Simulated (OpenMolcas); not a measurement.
**Nb⁴⁺ among point charges: CASSCF and CASPT2 levels and susceptibility**

How does a field of 5 point charges split the states of Nb⁴⁺, and what χT follows?

Program: OpenMolcas 26.06. Level of theory: state-averaged CASSCF and CASPT2, spin-orbit coupling by RASSI with atomic mean-field integrals. These are calculated values, not measurements, unless marked.

## (1) The atom as given

* Species: Nb⁴⁺ (niobium, Z = 41, 37 electrons)
* Basis: ANO-RCC-VTZP [7s6p4d2f1g], 68 functions
* Scalar Hamiltonian: DKH2, point nucleus
* Inactive shells: 1s 2s 2p 3s 3p 3d 4s 4p
* Active space: 1 electron in 5 orbitals (4d)
* Some configurations of this space: 4d
* Orbitals: optimised for each spin and parity, averaged over all roots

Outer shells as boxes (Hund's rule):

4d
```
4d [↑ ][  ][  ][  ][  ]
```

The ion sits among 5 point charges of -1.3 e arranged as a trigonal bipyramid (D3h), 1.89 Å from the ion, with the axial distance 1.928 Å.

The work runs as a chain of OpenMolcas steps in one folder; each step below is one input file. Labels, J, g values, rates, χT and fits are worked out afterwards by a script from the matrices that RASSI stores.

## (2) GATEWAY and SEWARD: basis and integrals

a.inp

```
&GATEWAY
Coord
1

Nb 0.0 0.0 0.0
Basis=ANO-RCC-VTZP
Group=NoSym
NoMove
AngMom=0.0 0.0 0.0
AMFI
XField
5 Angstrom 0
1.890000 0.000000 0.000000 -1.300000
-0.945000 1.636788 0.000000 -1.300000
-0.945000 -1.636788 0.000000 -1.300000
0.000000 0.000000 1.927800 -1.300000
0.000000 0.000000 -1.927800 -1.300000
&SEWARD
```

Launch:

```bash
OMP_NUM_THREADS=1 MOLCAS_MEM=1689 MOLCAS_PROJECT=a pymolcas a.inp > a.log
```

The program printed:

```text
Basis set label: NB.ANO-RCC...7S6P4D2F1G.

      Electronic valence basis set:
      ------------------
      Associated Effective Charge  41.000000 au
      Associated Actual Charge     41.000000 au
      Nuclear Model: Point charge

      Shell  nPrim  nBasis  Cartesian Spherical Contaminant
         s      21       7        X
         p      18       6        X
         d      13       4                 X
         f       6       2                 X
         g       4       1                 X
                  Relativistic Douglas-Kroll-Hess integrals:
                    - DKH order of Hamiltonian: 2
                    - DKH order of Properties : 0
                  Atomic mean-field integrals
```

## (3) Reference wave functions, doublets, 5 roots

a.inp

```
&RASSCF
FileOrb=start.orb
Symmetry=1
Spin=2
nActEl=1 0 0
Inactive=18
Ras2=5
CIRoot=5 5 1
SDav=5
CIMx=300
Iter=120 100
PrWF=0.3
OrbListing=Nothing
MaxOrb=0
>>> COPY $Project.JobIph JOB001
```

Launch:

```bash
OMP_NUM_THREADS=1 MOLCAS_MEM=1689 MOLCAS_PROJECT=a pymolcas a.inp > a.log
```

start.orb holds the contracted functions of the basis, ordered by shell, or the orbitals of the step before.

The program printed, shortened:

```text
[...]
      Number of active orbitals                  5
[...]
      Spin quantum number                      0.5
[...]
      Active orbitals                            5
[...]
      Number of CSFs                             5
      Number of root(s) required                 5
[...]
      Convergence after 10 iterations
[...]
      Natural orbitals and occupation numbers for root  1
      sym 1:   0.000000   1.000000   0.000000   0.000000   0.000000
      Natural orbitals and occupation numbers for root  2
      sym 1:   0.000000   0.000000   0.000000   1.000000  -0.000000
      Natural orbitals and occupation numbers for root  3
      sym 1:   0.000000  -0.000000   0.000000   0.000000   1.000000
::    RASSCF root number  1 Total energy:  -3821.10018845
::    RASSCF root number  2 Total energy:  -3821.10018845
::    RASSCF root number  3 Total energy:  -3821.09386709
::    RASSCF root number  4 Total energy:  -3821.09386709
::    RASSCF root number  5 Total energy:  -3821.05292494
```

## (4) RASSI: spin-orbit coupling between the states

a.inp

```
&RASSI
NrOfJobIphs=1 5
1 2 3 4 5
IphNames
JOB001
EJob
SpinOrbit
DIPRint=1.0
SOCoupling=1000.0
Subsets=2
Property=9
'ANGMOM' 1 'ANGMOM' 2 'ANGMOM' 3 'MLTPL  1' 1 'MLTPL  1' 2 'MLTPL  1' 3
'AMFI' 1 'AMFI' 2 'AMFI' 3
SOProperty=3
'ANGMOM' 1 'ANGMOM' 2 'ANGMOM' 3
```

The program printed, shortened:

```text
SPIN-FREE ENERGIES:
  (Shifted by EMIN (a.u.) =      -3821.1001884465)
 SF State       Relative EMIN(au)   Rel lowest level(eV)    D:o, cm**(-1)      L_eff
     1             0.0000000000        0.0000000000              0.0000         2.0
     2             0.0000000000        0.0000000000              0.0000         2.0
     3             0.0063213538        0.1720128003           1387.3768         2.0
     4             0.0063213538        0.1720128003           1387.3768         2.0
     5             0.0472635031        1.2861054375          10373.1399         2.0
     Dipole printing threshold changed to   1.00000000E+00
[...]
Eigenvalues of complex Hamiltonian:
   -----------------------------------
  (Shifted by EMIN (a.u.) =      -3821.1001884465)
 SO State       Relative EMIN(au)   Rel lowest level(eV)    D:o, cm**(-1)     J-value
     1            -0.0019147213        0.0000000000              0.0000         1.8
     2            -0.0019147213        0.0000000000              0.0000         1.8
     3            -0.0008911492        0.0278528145            224.6481         1.1
     4            -0.0008911492        0.0278528145            224.6481         1.1
     5             0.0056739592        0.2064985158           1665.5229         1.9
     6             0.0056739592        0.2064985158           1665.5229         1.9
     7             0.0094437249        0.3090790661           2492.8908         1.2
     8             0.0094437249        0.3090790661           2492.8908         1.2
     9             0.0475943971        1.3472117431          10865.9955         2.2
    10             0.0475943971        1.3472117431          10865.9955         2.2
Weights of the five most important spin-orbit-free states for each spin-orbit state.
[...]
```

Time for these steps: 3.6 s (1 thread of Intel Xeon Platinum 8259CL at 2.50GHz (Skylake/Cascade Lake), shared host).

States without spin-orbit coupling:

```csv
state,degeneracy,E (cm-1),free-ion L (%)
2E,2,0,D (100)
2E,2,1387,D (100)
2A1,1,10373,D (100)
```

With spin-orbit coupling:

| E (cm-1) | Degeneracy | Label | 2S+1 | g |
| --- | --- | --- | --- | --- |
| 0.0 | 2 | E1/2 | 2 | 0.01 0.38 0.38 |
| 224.6 | 2 | E3/2 | 2 | 0.00 0.00 3.22 |
| 1666 | 2 | E3/2 | 2 | 0.00 0.00 2.71 |
| 2493 | 2 | E1/2 | 2 | 0.00 0.00 5.94 |
| 10866 | 2 | E1/2 | 2 | 1.99 2.39 2.39 |

Labels of spin-orbit levels are those of the rotation subgroup (D3 for D3h). Principal g values are given for doublets only; a zero marks a field direction without first-order Zeeman splitting.

Powder χT (cm³ K/mol): 0.01 at 2 K, 0.01 at 5 K, 0.01 at 10 K, 0.02 at 20 K, 0.03 at 50 K, 0.06 at 100 K, 0.10 at 150 K, 0.13 at 200 K, 0.16 at 250 K, 0.19 at 300 K.

Orbitals of the lowest block (energies include the constant potential of the surroundings):

```csv
shell,space,energy (hartree),mean occupation,⟨r²⟩ (bohr²)
1s,inactive,-701.1767,2.000,0.00172
2s,inactive,-100.7656,2.000,0.0292
2p,inactive,-89.7806,6.000,0.0231
3s,inactive,-17.9370,2.000,0.222
3p,inactive,-14.2357,6.000,0.228
3d,inactive,-8.1647,10.000,0.224
4s,inactive,-2.5353,2.000,1.48
4p,inactive,-1.4171,6.000,1.80
4d,RAS2,,1.000,3.28
```

## (5) CASPT2: IPEA 0.25, imaginary shift 0.1 (closed shells correlated: 4s 4p)

a.inp

```
>>> COPY JOB001 $Project.JobIph
&CASPT2
Multistate=5 1 2 3 4 5
NoMult
Frozen=14
IPEA=0.25
Imaginary=0.1
MaxIter=60
WThr=0.0 0.3 0.05
PrWF=0.5
NoMix
```

The program printed:

```text
Orbital specifications:
      -----------------------

      Symmetry species                           1
                                                 a
      Frozen orbitals                           14
      Inactive orbitals                          4
      Active orbitals                            5
      Secondary orbitals                        45
      Deleted orbitals                           0
      Number of basis functions                 68
Type of calculation                        SS-CASPT2
      Fock operator                              state-specific
      IPEA shift                                 0.25
      Real shift                                 0.00
      Imaginary shift                            0.10
      The input orbitals will be transformed to quasi-canonical
Reference energy:       -3821.1001884465
      E2 (Non-variational):      -0.2241636017
      Shift correction:          -0.0000957970
      E2 (Variational):          -0.2242593986
      Total energy:           -3821.3244478452
      Residual norm:              0.0000003505
      Reference weight:           0.95813
      Contributions to the CASPT2 correlation energy
      Active & Virtual Only:         -0.0000000003
      One Inactive Excited:          -0.0475914877
      Two Inactive Excited:          -0.1765721136
Reference energy:       -3821.1001884465
      E2 (Non-variational):      -0.2241642676
      Shift correction:          -0.0000958007
      E2 (Variational):          -0.2242600682
      Total energy:           -3821.3244485148
      Residual norm:              0.0000003406
      Reference weight:           0.95813
      Contributions to the CASPT2 correlation energy
      Active & Virtual Only:         -0.0000000003
      One Inactive Excited:          -0.0475922436
      Two Inactive Excited:          -0.1765720237
::    CASPT2 Root  1     Total energy:  -3821.32444785
::    CASPT2 Root  2     Total energy:  -3821.32444851
::    CASPT2 Root  3     Total energy:  -3821.31902319
::    CASPT2 Root  4     Total energy:  -3821.31839963
::    CASPT2 Root  5     Total energy:  -3821.27827631
```

This run: 1.9 s of run time, 1 thread of Intel Xeon Platinum 8259CL at 2.50GHz (Skylake/Cascade Lake), shared host.

SS-CASPT2: lowest energy less the reference's lowest, -0.2243 hartree; reference weights 0.958.

Spin-free states, with their symmetry labels:

```csv
state,degeneracy,E (cm-1),free-ion L (%)
2E,2,0,D (100)
2E,2,1259,D (100)
2A1,1,10134,D (100)
```

With spin-orbit coupling:

```json
{"E (cm-1)": "0", "Degeneracy": "2", "Label": "E1/2", "2S+1": "2", "g": "0.01 0.39 0.39"}
{"E (cm-1)": "180", "Degeneracy": "2", "Label": "E3/2", "2S+1": "2", "g": "0.00 0.00 3.13"}
{"E (cm-1)": "1590", "Degeneracy": "2", "Label": "E3/2", "2S+1": "2", "g": "0.00 0.00 2.80"}
{"E (cm-1)": "2370", "Degeneracy": "2", "Label": "E1/2", "2S+1": "2", "g": "0.00 0.00 5.94"}
{"E (cm-1)": "10630", "Degeneracy": "2", "Label": "E1/2", "2S+1": "2", "g": "1.99 2.39 2.39"}
```

Powder χT (cm³ K/mol): 0.01 at 2 K, 0.01 at 5 K, 0.01 at 10 K, 0.02 at 20 K, 0.03 at 50 K, 0.07 at 100 K, 0.11 at 150 K, 0.15 at 200 K, 0.17 at 250 K, 0.20 at 300 K.

## (6) The methods side by side

A. CASSCF
B. SS-CASPT2, IPEA 0.25, imaginary shift 0.1 (closed shells correlated: 4s 4p)

```csv
method,ground state,first state of that spin (cm-1),first gap with spin-orbit (cm-1),χT at 300 K
A,2E,2E 1387,224.6,0.19
B,2E,2E 1259,175.2,0.20
```

## (7) Summary of results

```
                                            quantity                                                                        value
                                              method  SS-CASPT2, IPEA 0.25, imaginary shift 0.1 (closed shells correlated: 4s 4p)
                              spin-free ground state                                               2E, 2-fold in its orbital part
first state of the same spin within the active space                                                              2E at 1260 cm⁻¹
                                        lowest level                                            2-fold E1/2, g = 0.01, 0.39, 0.39
                                          next level                                                                   175.2 cm⁻¹
                                         χT at 300 K                                                               0.20 cm³ K/mol
                           effective moment at 300 K                                                                      1.25 μB
```

Cost by method:

```csv
method,time of its own steps,time with the reference
A. CASSCF,3.6 s,3.6 s
"B. SS-CASPT2, IPEA 0.25, imaginary shift 0.1, +4s 4p",1.9 s,5.5 s
```

Times are of one thread on a shared host.

What this shows: The spin-free ground state (2E) comes to 100 % from free-ion D terms and keeps the highest spin of the shell. χT at 300 K is 0.20, against 0.38 cm³ K/mol for the spin alone, so orbital moment lowers it. CASPT2 does not keep the components of a term degenerate, and the means are used. The field of point charges can differ much from that of real complexes. This is an electrostatic model: the charges have no orbitals.
